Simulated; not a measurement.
# CH₃Ga + H₂: a complex and its separated parts

Aim: how far the complex at one end of a reaction step lies below its separated, relaxed parts, level by level.

The runs use an electronic-structure code, Gaussian basis; PBE0-D4/def2-TZVP structures, single points in def2-TZVPP, no counterpoise correction.

Levels: SPW92, PBE-D4, BLYP-D4, r2SCAN-D4, B97M-V, PBE0-D4, B3LYP-D4, r2SCAN0-D4, BHLYP-D4, CAM-B3LYP-D4, wB97X-V, wB97M-V, B2PLYP, PBE-QIDH, RPA on PBE, Hartree-Fock, MP2, CCSD, CCSD(T).

Cores are frozen in the correlated methods. Filled d shells of the heavier atoms are correlated. B3LYP uses VWN-RPA correlation. B2PLYP carries no dispersion term here.

95 further runs of the same task are left out: 1 that didn't finish, 94 set aside as unsound or not needed.

### 1 Starting geometry

The complex: 7 atoms, charge 0, spin multiplicity 1.

Atoms are counted from 1 here; the program's logs count them from 0.

Bond lengths: Ga1–C4 2.038 Å, H2–H3 0.748 Å, C4–H5 1.096 Å, C4–H6 1.096 Å, C4–H7 1.097 Å. Angles: Ga1–C4–H5 111.9°, Ga1–C4–H6 111.6°, Ga1–C4–H7 110.4°, H5–C4–H6 107.7°, H5–C4–H7 107.5°, H6–C4–H7 107.5°.

Coordinates:

```xyz
7

Ga   -1.73264    0.12321   -0.10829
H     0.61242   -1.62846   -1.43805
H     0.00453   -1.91188   -1.76833
C     0.02414    0.75749    0.70647
H     0.61266   -0.07487    1.10937
H     0.64618    1.27848   -0.03098
H    -0.16728    1.45612    1.52981
```

Its parts: CH₃Ga holds atoms 1, 4, 5, 6, 7; H₂ holds atoms 2, 3. Each part counts its atoms afresh in its own runs.

### 2 Relaxing CH₃Ga alone

relax-a/in.yaml

```yaml
crystal:
  periodic: [false, false, false]
  atoms:
    - {symbol: Ga, position_ang: [-1.732641, 0.123212, -0.108286]}
    - {symbol: C, position_ang: [0.024138, 0.757487, 0.706474]}
    - {symbol: H, position_ang: [0.612656, -0.074869, 1.109367]}
    - {symbol: H, position_ang: [0.646177, 1.278482, -0.030985]}
    - {symbol: H, position_ang: [-0.167283, 1.456124, 1.529815]}
basis:
  gaussian: {orbitals: def2-TZVP}
hamiltonian: {xc: pbe0, dispersion: d4}
relax: {f_tol: 0.005, max_steps: 200}
```

Launch:

```
> dft run in.yaml --threads 2 --pin off --events-out ev --progress --plain --max-ram 4352MiB
```

Further steps of the session: Relaxing H₂ alone; SPW92/def2-TZVPP; PBE-D4/def2-TZVPP; BLYP-D4/def2-TZVPP; r2SCAN-D4/def2-TZVPP; B97M-V/def2-TZVPP; PBE0-D4/def2-TZVPP; B3LYP-D4/def2-TZVPP; r2SCAN0-D4/def2-TZVPP; BHLYP-D4/def2-TZVPP; CAM-B3LYP-D4/def2-TZVPP; wB97X-V/def2-TZVPP; wB97M-V/def2-TZVPP; B2PLYP/def2-TZVPP; PBE-QIDH/def2-TZVPP; RPA on PBE/def2-TZVPP; CCSD(T)/def2-TZVPP; Vibrations of CH₃Ga; Vibrations of H₂.

**Question.** What will these runs give? Wanted: complex less parts, CCSD(T)/def2-TZVPP; with zero-point energy; largest T1 diagnostic.

As calculated:

| quantity | value |
| --- | --- |
| complex less parts, CCSD(T)/def2-TZVPP | -2.03 kJ/mol |
| with zero-point energy | +1.81 kJ/mol |
| largest T1 diagnostic | 0.013 |

In words: At CCSD(T) the complex lies 2.03 kJ/mol below its parts. The functionals run from r2SCAN-D4, off by -0.24 kJ/mol, to SPW92, off by -5.00 kJ/mol, against CCSD(T). Mean unsigned error by rung: LDA 5.00, GGA 1.72, meta-GGA 0.46, hybrid 1.17, range-separated hybrid 0.79, double hybrid 0.96 kJ/mol. PBE-D4 gives a relative energy 2.42 kJ/mol too low, an error of 119 % of the reference. No counterpoise was applied, and triple zeta lacks some correlation, so the CCSD(T) reference has a basis error of its own, and close matches with it are partly luck.

Cost: 159 of the runs behind this (inputs of 2 to 7 atoms) took 0.1 to 58 s of wall time each (median 1.6 s), on 2 threads of Arm Neoverse V1. Among them: BLYP-D4/def2-TZVPP (7 runs, 2 to 7 atoms), 0.1 to 1.7 s each; PBE0-D4/def2-TZVP relaxation (4 runs, 2 to 5 atoms), 0.15 to 4.7 s each; CAM-B3LYP-D4/def2-TZVPP (7 runs, 2 to 7 atoms), 0.15 to 2.3 s each; r2SCAN-D4/def2-TZVPP (7 runs, 2 to 7 atoms), 0.35 to 3.4 s each; wB97M-V/def2-TZVPP (7 runs, 2 to 7 atoms), 0.25 to 7.5 s each; PBE0-D4/def2-TZVP (2 runs, 7 atoms), 20 to 58 s each. Each time covers all that its run computed. The hosts were shared with other jobs. The program was a development build.
